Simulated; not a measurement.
# YNb2: one candidate structure, part 2 of 2

Where does YNb2 go from the start given, MoSi2 (C11b) type (I4/mmm, No. 139)?

DFT PBE, scalar-relativistic, plane waves, PAW.

## 4. Relaxing cell and atoms

File input.yaml:

```yaml
crystal:
  lattice:
    - [-1.7520846319, 1.7520846319, 5.466388286]
    - [1.7520846319, -1.7520846319, 5.466388286]
    - [1.7520846319, 1.7520846319, -5.466388286]
  atoms:
    - { symbol: "Y", position: [0.0, 0.0, 0.0] }
    - { symbol: Nb, position: [0.6958776569, 0.6958776569, 0.0] }
    - { symbol: Nb, position: [0.3041223431, 0.3041223431, 0.0] }
basis:
  ecutwfc: 420
kpoints:
  mp_grid: { grid: [18, 18, 18] }
hamiltonian:
  xc: pbe
scf:
  occupations: { method: gaussian, width: 0.1 }
output:
  forces: true
  stress: true
  eigenvalues: true
relax:
  adjacent_minimum: "off"
  f_tol: 0.01
  max_steps: 80
  cell: { stress_tol: 0.05 }
```

The run is started by

```bash
> dft run input.yaml --threads 1 --pin off --max-ram 2560MiB --backend cpu --events-out ev --progress --plain --runs-dir out
```

The program printed:

```text
Warning: RAYON_NUM_THREADS=1 ignored (pool sized by the plan → 1); use --threads N
basis.fft_grid_basis auto: the FFT boxes are laid along the combinations [[1, 0, 1], [0, 1, 1], [0, 0, 1]] of the cell's own vectors, 3.504, 3.504 and 6.002 Å long. The dense box has 24×24×45 points. Along the cell's own vectors, as sized, it would have 45×45×45, 3.52 times as many. Of the 16 symmetry operations that the crystal satisfies within crystal.symmetry.tolerance (time reversal apart; of a slab, those that keep its plane) the dense box along the cell's own vectors carries 16, and the one as laid loses 12 of those. basis.fft_grid_basis: typed keeps the cell's own vectors: state it where this run's energies or levels are differenced outside the engine with another run's, or held beside a run that keeps those vectors.
Engine: dft, aarch64-unknown-linux-gnu
Pseudopotentials: kind: paw
Pseudopotential: Y, paw, valence charge 11, recommended cutoff 420 eV (normal), Y.paw
Pseudopotential: Nb, paw, valence charge 13, recommended cutoff 420 eV (normal), Nb.paw
Functional definition: PBE
  parameter kappa = 0.804
  parameter beta = 0.06672455060314922
  exchange = pbe_x(kappa = kappa, mu = beta*pi^2/3)
  correlation = pbe_c(beta = beta)
Crystal: 3 atoms, lattice volume = 67.123 Å³
Basis set: ecut = 420 eV, 1283 PW (Γ), FFT grids on a1+a3, a2+a3, a3, exchange–correlation on 48×48×90 points (8 copies of the dense FFT grid, shifted against one another)
Bands: 23, of which v1, the nominal top of the filled ones, is band 19 counted from 1 (18 counted from 0)
Symmetry: 16 space group operations
Space group: I4/mmm (ITA 139), of the structure as read, at distance tolerance 4.1e-5 Å
k-points: 480 of 5832
Non-local potential: Y, projectors of the file, l = 0: 3, l = 1: 2, l = 2: 2, l = 3: 1
Non-local potential: Nb, projectors of the file, l = 0: 3, l = 1: 2, l = 2: 2, l = 3: 1
PAW form: soft (Blöchl's): semilocal exchange-correlation on the pseudo side does not see the compensation charge
PAW one-centre angular grid: Y, 590 points (default); XC on 64 Gauss nodes
PAW one-centre angular grid: Nb, 590 points (default); XC on 64 Gauss nodes
Initial density: superposition of atomic densities (neutral atoms: chi_scale 0, normalization atom), corrected by the library's trained network
Initial wavefunctions: pseudopotential atomic-orbital guess
Functional: x = pbe(κ = 0.804, μ = 0.2195149727645171), c = pbe(β = 0.06672455060314922)
SCF iter   1: F=—  HF=-12952.699630 eV  |F-HF|=—  |Δ(HF+E_count)|=         —  Δρ=4.66e-3  dr2=4.61e-2  ethr=1.77e-3  ⟨swp⟩=4.6  Hψ=46618  notcnv=0
preconditioner: auto → Kerker (q_TF=auto, 2.470 Å⁻¹)  [metal: Δε(μ)=0.001 eV  Ē_g=3.095 eV  σ=0.100 eV  W_gap=0.00  n_scr=12 (ndim 8)  ℏωp=16.3 eV  f_vac=0.000  D(μ)=2.89/eV (n_scr^D=32)]
SCF iter   2: F=—  HF=-12952.694947 eV  |F-HF|=—  |Δ(HF+E_count)|=   4.68e-3  Δρ=2.65e-3  dr2=1.37e-2  ethr=1.25e-4  ⟨swp⟩=1.0  Hψ=14882  notcnv=0
SCF iter   3: F=—  HF=-12952.693184 eV  |F-HF|=—  |Δ(HF+E_count)|=   1.76e-3  Δρ=4.82e-4  dr2=1.70e-4  ethr=3.69e-5  ⟨swp⟩=2.0  Hψ=12974  notcnv=0
SCF iter   4: F=—  HF=-12952.693141 eV  |F-HF|=—  |Δ(HF+E_count)|=   4.25e-5  Δρ=1.07e-4  dr2=1.65e-5  ethr=4.60e-7  ⟨swp⟩=2.1  Hψ=15143  notcnv=0
SCF iter   5: F=—  HF=-12952.693144 eV  |F-HF|=—  |Δ(HF+E_count)|=   3.03e-6  Δρ=2.71e-5  dr2=9.40e-7  ethr=4.45e-8  ⟨swp⟩=2.2  Hψ=14502  notcnv=0
SCF iter   6: F=-12952.693144 eV  HF=-12952.693144 eV  |F-HF|=1.43e-8  |Δ(HF+E_count)|=   1.14e-7  Δρ=5.33e-6  dr2=2.94e-8  ethr=2.70e-10  ⟨swp⟩=5.4  Hψ=42957  notcnv=0
SCF 1 converged in 6 iterations: F = -12952.693144 eV  dr2 = 2.94e-8
relax step   1: F+E_penalty+E_count = -12952.69314403 eV  Δ(F+E_penalty+E_count) = +0.000e0 eV  max|allowed force component| = 2.349e-2 eV/Å  Δτ_max = 0.0000 Å  P = +0.404 GPa  Ω = 67.123 Å³  (6 SCF iters, dr2 threshold 1.00e-7 eV, accepted)
Crystal: 3 atoms, lattice volume = 67.790 Å³
Basis set: ecut = 420 eV, 1323 PW (Γ), FFT grids on a1+a3, a2+a3, a3, exchange–correlation on 48×48×90 points (8 copies of the dense FFT grid, shifted against one another)
Initial density: handed on by an earlier stage of this run
Initial wavefunctions: those handed on with the density
iter 1 solved again at ethr=7.26e-6 eV; its pass at ethr=3.10e-3 eV (dr2=2.69e-3 eV) is discarded
SCF iter   1: F=—  HF=-12952.693492 eV  |F-HF|=—  |Δ(HF+E_count)|=         —  Δρ=1.09e-3  dr2=2.84e-3  ethr=7.26e-6  ⟨swp⟩=2.9  Hψ=60365  notcnv=0
preconditioner: auto → Kerker (q_TF=auto, 2.466 Å⁻¹)  [metal: Δε(μ)=0.002 eV  Ē_g=3.054 eV  σ=0.100 eV  W_gap=0.01  n_scr=12 (ndim 8)  ℏωp=16.3 eV  f_vac=0.000  D(μ)=2.93/eV (n_scr^D=32)]
SCF iter   2: F=—  HF=-12952.693199 eV  |F-HF|=—  |Δ(HF+E_count)|=   2.93e-4  Δρ=5.86e-4  dr2=7.34e-4  ethr=7.26e-6  ⟨swp⟩=1.3  Hψ=11164  notcnv=0
SCF iter   3: F=—  HF=-12952.693082 eV  |F-HF|=—  |Δ(HF+E_count)|=   1.17e-4  Δρ=1.14e-4  dr2=1.53e-5  ethr=1.98e-6  ⟨swp⟩=2.0  Hψ=12688  notcnv=0
SCF iter   4: F=—  HF=-12952.693084 eV  |F-HF|=—  |Δ(HF+E_count)|=   1.88e-6  Δρ=2.08e-5  dr2=3.53e-7  ethr=4.15e-8  ⟨swp⟩=2.0  Hψ=13078  notcnv=0
iter 5 did not close the SCF: its close was put off for the readings that it lacked (scf_convergence_deferred on its scf_iter line)
SCF iter   5: F=-12952.693084 eV  HF=-12952.693084 eV  |F-HF|=4.24e-10  |Δ(HF+E_count)|=   3.10e-8  Δρ=3.20e-6  dr2=6.29e-9  ethr=9.55e-10  ⟨swp⟩=2.0  Hψ=13999  notcnv=0
SCF iter   6: F=-12952.693084 eV  HF=-12952.693084 eV  |F-HF|=1.42e-10  |Δ(HF+E_count)|=  4.60e-10  Δρ=8.51e-7  dr2=5.54e-10  ethr=1.70e-11  ⟨swp⟩=1.3  Hψ=28409  notcnv=0
SCF 2 converged in 6 iterations: F = -12952.693084 eV  dr2 = 5.54e-10
relax step   2: F+E_penalty+E_count = -12952.69308399 eV  Δ(F+E_penalty+E_count) = +6.004e-5 eV  max|allowed force component| = 3.250e-2 eV/Å  Δτ_max = 0.0073 Å  P = -0.386 GPa  Ω = 67.790 Å³  energy of the carried Pulay correction = -7.430e-5 eV  (6 SCF iters, dr2 threshold 3.00e-7 eV, accepted)
Crystal: 3 atoms, lattice volume = 67.461 Å³
Basis set: ecut = 420 eV, 1307 PW (Γ), FFT grids on a1+a3, a2+a3, a3, exchange–correlation on 48×48×90 points (8 copies of the dense FFT grid, shifted against one another)
iter 1 solved again at ethr=1.96e-6 eV; its pass at ethr=3.10e-3 eV (dr2=7.27e-4 eV) is discarded
SCF iter   1: F=—  HF=-12952.693752 eV  |F-HF|=—  |Δ(HF+E_count)|=         —  Δρ=5.74e-4  dr2=7.51e-4  ethr=1.96e-6  ⟨swp⟩=2.4  Hψ=58670  notcnv=0
preconditioner: auto → Kerker (q_TF=auto, 2.468 Å⁻¹)  [metal: Δε(μ)=0.001 eV  Ē_g=3.059 eV  σ=0.100 eV  W_gap=0.00  n_scr=12 (ndim 8)  ℏωp=16.3 eV  f_vac=0.000  D(μ)=2.98/eV (n_scr^D=32)]
SCF iter   2: F=—  HF=-12952.693675 eV  |F-HF|=—  |Δ(HF+E_count)|=   7.77e-5  Δρ=3.16e-4  dr2=2.03e-4  ethr=1.96e-6  ⟨swp⟩=1.2  Hψ=11121  notcnv=0
SCF iter   3: F=—  HF=-12952.693650 eV  |F-HF|=—  |Δ(HF+E_count)|=   2.49e-5  Δρ=5.73e-5  dr2=3.06e-6  ethr=5.50e-7  ⟨swp⟩=2.0  Hψ=12849  notcnv=0
iter 4 did not close the SCF: its close was put off for the readings that it lacked (scf_convergence_deferred on its scf_iter line)
SCF iter   4: F=-12952.693649 eV  HF=-12952.693649 eV  |F-HF|=8.49e-9  |Δ(HF+E_count)|=   7.11e-7  Δρ=9.76e-6  dr2=6.05e-8  ethr=8.26e-9  ⟨swp⟩=2.3  Hψ=15562  notcnv=0
iter 5 did not close the SCF: its close was put off for the readings that it lacked (scf_convergence_deferred on its scf_iter line)
SCF iter   5: F=-12952.693649 eV  HF=-12952.693649 eV  |F-HF|=3.64e-11  |Δ(HF+E_count)|=  8.91e-11  Δρ=1.57e-6  dr2=1.54e-9  ethr=1.64e-10  ⟨swp⟩=2.4  Hψ=15586  notcnv=0
SCF iter   6: F=-12952.693649 eV  HF=-12952.693649 eV  |F-HF|=1.82e-12  |Δ(HF+E_count)|=  2.35e-10  Δρ=4.15e-7  dr2=1.04e-10  ethr=4.17e-12  ⟨swp⟩=1.1  Hψ=30669  notcnv=0
the search or the solves at the SCF's close seem to have found levels that the self-consistency loop had missed (the run counts 1). By its estimate they hold under 1e-12 electrons; where the run keeps them, the occupations were computed again with them
SCF 3 converged in 6 iterations: F = -12952.693649 eV  dr2 = 1.04e-10
relax step   3: F+E_penalty+E_count = -12952.69364902 eV  Δ(F+E_penalty+E_count) = -5.650e-4 eV  max|allowed force component| = 2.428e-3 eV/Å  Δτ_max = 0.0039 Å  P = -0.012 GPa  Ω = 67.461 Å³  energy of the carried Pulay correction = -3.775e-5 eV  (6 SCF iters, dr2 threshold 3.00e-7 eV, accepted)
Initial wavefunctions: pseudopotential atomic-orbital guess (no wavefunctions were taken with the density)
iter 1 solved again at ethr=1.03e-7 eV; its pass at ethr=3.10e-3 eV (dr2=3.80e-5 eV) is discarded
SCF iter   1: F=—  HF=-12952.693682 eV  |F-HF|=—  |Δ(HF+E_count)|=         —  Δρ=1.65e-5  dr2=7.19e-9  ethr=1.03e-7  ⟨swp⟩=3.0  Hψ=71180  notcnv=0
eigensolver tolerance schedule: the retry pair's looser diagonalisation over-reported the residual by 5276.96 of it (diagonalisation noise at 0.21 of the residual, at the tolerance the schedule requests for it); recorded, not acted on — ethr = c·dr2/N_el stays at c = 1.0e-1
preconditioner: auto → Kerker (q_TF=auto, 2.468 Å⁻¹)  [metal: Δε(μ)=0.001 eV  Ē_g=3.061 eV  σ=0.100 eV  W_gap=0.01  n_scr=12 (ndim 8)  ℏωp=16.3 eV  f_vac=0.000  D(μ)=2.97/eV (n_scr^D=32)]
SCF iter   2: F=—  HF=-12952.693688 eV  |F-HF|=—  |Δ(HF+E_count)|=   5.72e-6  Δρ=8.46e-6  dr2=2.14e-9  ethr=1.94e-11  ⟨swp⟩=2.6  Hψ=20793  notcnv=0
SCF iter   3: F=—  HF=-12952.693688 eV  |F-HF|=—  |Δ(HF+E_count)|=   1.33e-7  Δρ=6.68e-7  dr2=3.58e-11  ethr=5.77e-12  ⟨swp⟩=2.3  Hψ=19988  notcnv=0
iter 4 did not close the SCF: its close was put off for the readings that it lacked (scf_convergence_deferred on its scf_iter line)
SCF iter   4: F=-12952.693688 eV  HF=-12952.693688 eV  |F-HF|=7.28e-12  |Δ(HF+E_count)|=  7.53e-10  Δρ=8.41e-8  dr2=6.26e-12  ethr=1.00e-12  ⟨swp⟩=1.0  Hψ=11040  notcnv=0
iter 5 did not close the SCF: its close was put off for the readings that it lacked (scf_convergence_deferred on its scf_iter line)
SCF iter   5: F=-12952.693688 eV  HF=-12952.693688 eV  |F-HF|=3.64e-12  |Δ(HF+E_count)|=  3.64e-12  Δρ=1.12e-8  dr2=7.98e-14  ethr=1.00e-12  ⟨swp⟩=1.0  Hψ=11040  notcnv=0
iter 6 did not close the SCF: its close was put off for the readings that it lacked (scf_convergence_deferred on its scf_iter line)
SCF iter   6: F=-12952.693688 eV  HF=-12952.693688 eV  |F-HF|=5.46e-12  |Δ(HF+E_count)|=  1.09e-11  Δρ=2.88e-9  dr2=6.37e-15  ethr=1.00e-12  ⟨swp⟩=1.0  Hψ=11040  notcnv=0
iter 7 did not close the SCF: its close was put off for the readings that it lacked (scf_convergence_deferred on its scf_iter line)
SCF iter   7: F=-12952.693688 eV  HF=-12952.693688 eV  |F-HF|=1.82e-12  |Δ(HF+E_count)|=  3.64e-12  Δρ=9.31e-10  dr2=1.39e-15  ethr=1.00e-12  ⟨swp⟩=1.0  Hψ=11040  notcnv=0
SCF iter   8: F=-12952.693688 eV  HF=-12952.693688 eV  |F-HF|=3.64e-12  |Δ(HF+E_count)|=    0.00e0  Δρ=2.13e-10  dr2=3.28e-17  ethr=1.00e-12  ⟨swp⟩=1.2  Hψ=24125  notcnv=0
SCF 4 converged in 8 iterations: F = -12952.693688 eV  dr2 = 3.28e-17
relax step   4: F+E_penalty+E_count = -12952.69368781 eV  Δ(F+E_penalty+E_count) = -3.879e-5 eV  max|allowed force component| = 2.436e-3 eV/Å  Δτ_max = 0.0000 Å  P = -0.012 GPa  Ω = 67.461 Å³  stress off target by 1.55e-2 GPa  SCF on the basis re-selected at this cell (its energy is not comparable with the rows above)  (8 SCF iters)
basis re-selected at this cell: Δ(F+E_penalty+E_count) = -3.879e-5 eV, ΔP = -0.000 GPa vs the last step (what re-selecting the basis moved, of the pressure what is left beyond the Pulay correction that the steps carried, after the strain that the cell walked since its last selection, with what the two solves' SCF thresholds leave and, on support functions, any second-order correction that the steps lacked; it is no measure of the basis error at this ecutwfc). This SCF's stress stands 1.55e-2 GPa from its target on what of the cell is left free (relax.cell.stress_tol is 5.00e-2 GPa) and its largest allowed force component is 2.44e-3 eV/Å (relax.f_tol is 1.00e-2 eV/Å): within both
SCF converged after 8 iterations
Free energy (F): -12952.693688 eV
Harris-Foulkes:  -12952.693688 eV  (|F-HF|=3.64e-12)
Internal energy: -12952.678834 eV  (E = F + TS)
E sigma→0 (E₀):  -12952.686261 eV
Entropy (-TS):   -0.014853 eV (-4.951 meV/atom)
Fermi energy:    14.051349 eV
--- Per-component energies (eV) ---
  E_band       = -300.655386
  E_kinetic    = 1094.302750
  E_local      = -2326.656727  (includes V_loc(G=0)·N_el)
  E_nonlocal   = 291.673255
  E_hartree    = 766.735426
  E_xc         = -523.839533
  E_vxc        = -624.200984  (∫ρ·V_xc dr)
  E_paw        = -8972.676857  (= ΣΔE_a)
  E_vpaw       = -269.244552  (= ΣTr[D̂ρ^β])
  E_aug_tail   = 0.000019  (compensation charges beyond the density's cutoff)
  E_ewald      = -3282.217168
  E_smearing   = -0.014853  (= −TS)
  E_closure    = 0.000000  (closes the sum)
  Σ components = -12952.693688   (vs F -12952.693688, Δ=0.00e0)
--- Forces (eV/Å), atoms counted from 1 ---
  atom   1  Y     -0.00000000     0.00000000    -0.00000000
  atom   2  Nb     0.00000000    -0.00000000     0.00243646
  atom   3  Nb     0.00000000     0.00000000    -0.00243646
  max |Σ_I F_I| component: 1.73e-18 eV/Å
--- Stress (GPa, compression-positive) ---
       -0.015534      -0.000000       0.000000
       -0.000000      -0.015534       0.000000
       -0.000000      -0.000000      -0.005111
  P = ⅓ Tr σ = -0.0121 GPa (-0.121 kbar)
--- Band table (eV; the first three rows and the last of 480) ---
  k-point 0: bands = ["-40.4209", "-40.0973", "-28.0518", "-16.6933", "-16.6933", "-16.5516", "-16.3440", "-15.8478", "-15.8478", "-8.0475", "-7.9385", "-7.9385", "8.6668", "11.0446", "12.1510", "12.4444", "13.6893", "13.7107", "15.0399", "15.0399", "15.4151", "15.4151", "16.4572"]
  k-point 1: bands = ["-40.4156", "-40.1017", "-28.0501", "-16.7017", "-16.6931", "-16.5609", "-16.3199", "-15.8691", "-15.8469", "-8.0454", "-7.9501", "-7.9489", "8.7782", "11.1183", "12.2066", "12.4262", "13.5827", "13.6666", "15.0009", "15.0733", "15.3559", "15.5250", "16.1339"]
  k-point 2: bands = ["-40.4003", "-40.1144", "-28.0449", "-16.7259", "-16.6871", "-16.5882", "-16.2561", "-15.9300", "-15.8443", "-8.0391", "-7.9830", "-7.9789", "9.0993", "11.3359", "12.3439", "12.3818", "13.3557", "13.5671", "14.8801", "14.8809", "15.3304", "15.8221", "15.8642"]
  k-point 479: bands = ["-40.4206", "-40.0975", "-28.0528", "-16.6945", "-16.6945", "-16.5458", "-16.3400", "-15.8465", "-15.8465", "-8.0751", "-7.9370", "-7.9370", "10.0526", "10.5515", "10.8178", "11.6735", "13.7466", "14.6789", "14.6789", "14.9412", "15.0447", "15.0447", "15.8144"]
--- Relaxed structure (3 steps of the walk, 3 accepted, 1 SCFs on fresh bases) ---
  F+E_penalty+E_count = -12952.69368781 eV   max|allowed force component| = 2.436e-3 eV/Å   (the final SCF, on the basis selected at the relaxed cell)
  cell:  # Å, volume = 67.4608 Å³
    - [-1.7539354712074413, 1.7539354712074413, 5.482322072477507]
    - [1.7539354712074413, -1.7539354712074413, 5.482322072477507]
    - [1.7539354712074413, 1.7539354712074413, -5.482322072477507]
  atoms:
    - { symbol: Y, position: [5.289060421667015e-20, 5.289060421667016e-20, -1.0018950370704117e-35] }
    - { symbol: Nb, position: [0.6961837391594742, 0.6961837391594742, 4.770423802691266e-36] }
    - { symbol: Nb, position: [0.30381626084052593, 0.30381626084052593, 7.988990682015416e-36] }
```

It took 2.4 min on 1 thread of Arm Neoverse V2, shared host; peak memory 0.8 GiB.

The steps of the relaxation:

| step | E - E(step 1) (eV/cell) | largest force component (eV/Å) | pressure (GPa) | volume (Å³) |
| --- | --- | --- | --- | --- |
| 1 | 0.0000 | 0.0235 | 0.40 | 67.12 |
| 2 | 0.0001 | 0.0325 | -0.39 | 67.79 |
| 3 | -0.0005 | 0.0024 | -0.01 | 67.46 |
| 4 | -0.0005 | 0.0024 | -0.01 | 67.46 |

Step 1 is the start. Step 4 repeats the geometry before it on a plane-wave basis chosen anew for that cell, so its energy need not be comparable with the rows above.

Lengths and angles in the start's conventional setting:

|  | before | after | change |
| --- | --- | --- | --- |
| a (Å) | 3.504 | 3.508 | +0.1 % |
| b (Å) | 3.504 | 3.508 | +0.1 % |
| c (Å) | 10.933 | 10.965 | +0.3 % |
| volume (Å³/atom) | 22.37 | 22.49 | +0.5 % |
| shortest distance (Å) | 2.746 | 2.747 | 0.0 % |
| space group (0.01 Å) | I4/mmm | I4/mmm | same |

Forces and stress were held to the start's 16 operations: a distortion of lower symmetry was not tested.

## 5. Results

This closing draws on all 2 parts. Changes of volume or cell count from the first structure of part 1.

Formation energies count from the elements, computed with the same settings in runs not shown here.

```
                          quantity                                                                       value
               cell (conventional)  a = 3.508 Å, b = 3.508 Å, c = 10.965 Å, α = 90.00°, β = 90.00°, γ = 90.00°
                       space group                                                            I4/mmm (No. 139)
                            volume                                                               22.49 Å³/atom
                   gap on the mesh                                                                none (metal)
formation energy from the elements                                                              +0.184 eV/atom
```

**Reading.** The space group stayed I4/mmm, and from the first guess the volume went from 18.79 to 22.49 Å³/atom. The formation energy of +0.18 eV/atom is positive, so the elements lie lower than this structure; another structure of the compound can lie lower.
